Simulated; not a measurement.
# C2H2FSi (SMILES C#C[SiH]F): USVWN5/def2-SVPD

Aim: the vertical doublet–quartet gap of C2H2FSi at USVWN5/def2-SVPD, from 2 runs. 

The results are computed with an electronic-structure code.

46 further runs of the same task are left out: 46 set aside as unsound or not needed.

### 1 Starting point

C2H2FSi has 6 atoms, charge 0, and is taken as a doublet. SMILES: `C#C[SiH]F`. The coordinates come from a PBE0-D4/def2-TZVP relaxation.

Bond lengths: C1–C2 1.209 Å, C2–Si3 1.806 Å, Si3–F4 1.599 Å, C1–H5 1.066 Å, Si3–H6 1.485 Å. Angles: C1–C2–Si3 173.2°, C2–Si3–F4 109.8°, C2–C1–H5 179.1°, C2–Si3–H6 111.2°, F4–Si3–H6 108.3°.

### 2 The energy at USVWN5/def2-SVPD

Contents of in.yaml:

```yaml
crystal:
  periodic: [false, false, false]
  atoms:
    - {symbol: C, position_ang: [0.118100, -0.680000, -1.605700]}
    - {symbol: C, position_ang: [0.120400, -0.213700, -0.490100]}
    - {symbol: Si, position_ang: [0.338300, 0.466700, 1.168800]}
    - {symbol: F, position_ang: [-0.478000, -0.412300, 2.226800]}
    - {symbol: H, position_ang: [0.100300, -1.089200, -2.590300]}
    - {symbol: H, position_ang: [-0.157100, 1.864400, 1.244300]}
basis:
  gaussian:
    orbitals: def2-SVPD
magnetization:
  spin_polarized: true
  initial_magnetization: 1
hamiltonian:
  xc: {name: SVWN5}
accuracy: high
output: {orbitals: {seedname: orbitals}}
```

Command:

```sh
$ dft run in.yaml --threads 1 --pin off --max-ram 3480MiB --events-out events.jsonl --progress --plain --runs-dir runs
```

What it wrote:

```text
Warning: RAYON_NUM_THREADS=1 ignored (pool sized by the plan → 1); use --threads N
Functional definition: SVWN5
  name "SVWN5"
  exchange = slater_x
  correlation = vwn5_c
1967 factors; integrals over basis functions are off by at most 3.7e-9 eV
mean field evaluation 1: about -12615.2653 eV, gradient 4.3e1 eV
mean field evaluation 2: about -12548.2253 eV, gradient 1.0e2 eV
mean field evaluation 4: about -12621.7204 eV, gradient 2.5e1 eV
mean field evaluation 8: about -12625.1177 eV, gradient 8.1e-2 eV
mean field evaluation 16: about -12625.1164 eV, gradient 7.4e-5 eV
mean field -12625.11636918 eV, -463.9644689563 hartree, gradient 1.1e-8 eV, S^2 0.751423; 0 other end points of the search recorded, 0 dependent functions left out
reference -12625.11637300 eV, -463.9644690964 hartree; 19, 18 occupied and 84, 85 virtual orbitals, 1967 factors
Total energy: -12625.11637300 eV, -463.9644690964 hartree
```

Wall time 6 s (1 thread of Arm Neoverse V1, shared host); peak memory 0.28 GiB.

### 3 The quartet

Contents of input.yaml:

```yaml
crystal:
  periodic: [false, false, false]
  atoms:
    - {symbol: C, position_ang: [0.118100, -0.680000, -1.605700]}
    - {symbol: C, position_ang: [0.120400, -0.213700, -0.490100]}
    - {symbol: Si, position_ang: [0.338300, 0.466700, 1.168800]}
    - {symbol: F, position_ang: [-0.478000, -0.412300, 2.226800]}
    - {symbol: H, position_ang: [0.100300, -1.089200, -2.590300]}
    - {symbol: H, position_ang: [-0.157100, 1.864400, 1.244300]}
basis:
  gaussian: {orbitals: def2-SVPD}
hamiltonian: {xc: {name: SVWN5}}
accuracy: high
output: {orbitals: {seedname: orbitals}}
magnetization: {spin_polarized: true, initial_magnetization: 3}
```

Command:

```sh
$ dft run input.yaml --threads 1 --pin off --max-ram 3480MiB --events-out events.jsonl --progress --plain --runs-dir runs
```

What it wrote:

```text
Warning: RAYON_NUM_THREADS=1 ignored (pool sized by the plan → 1); use --threads N
[... 4 set-up lines as earlier in the session ...]
1967 factors; integrals over basis functions are off by at most 3.7e-9 eV
mean field evaluation 1: about -12598.6336 eV, gradient 5.6e1 eV
mean field evaluation 2: about -12336.4471 eV, gradient 1.5e2 eV
mean field evaluation 4: about -12617.3500 eV, gradient 2.3e1 eV
mean field evaluation 8: about -12619.8642 eV, gradient 2.8e-1 eV
mean field evaluation 16: about -12619.8630 eV, gradient 2.3e-3 eV
mean field evaluation 32: about -12619.2763 eV, gradient 3.6e0 eV
mean field -12619.86297712 eV, -463.7714103586 hartree, gradient 5.0e-8 eV, S^2 3.753700; 6 other end points of the search recorded, 0 dependent functions left out
reference -12619.86298091 eV, -463.7714104982 hartree; 20, 17 occupied and 83, 86 virtual orbitals, 1967 factors
Total energy: -12619.86298091 eV, -463.7714104982 hartree
```

It took 9.3 s on 1 thread of Arm Neoverse V1, shared host; peak memory 0.32 GiB.

### 4 Results

Level: USVWN5/def2-SVPD.

| quantity | value |
| --- | --- |
| doublet: total energy | -463.96447 Eh |
| doublet: HOMO energy (highest over α and β) | -5.30 eV |
| doublet: LUMO energy (lowest over α and β) | -4.11 eV |
| doublet: ⟨S²⟩ | 0.751 |
| quartet: total energy | -463.77141 Eh |
| quartet: HOMO energy (highest over α and β) | -3.03 eV |
| quartet: ⟨S²⟩ | 3.754 |
| vertical energy of the quartet above the doublet | 5.253 eV |

**Reading.** At this shape the quartet lies 5.25 eV (507 kJ/mol) above the doublet.
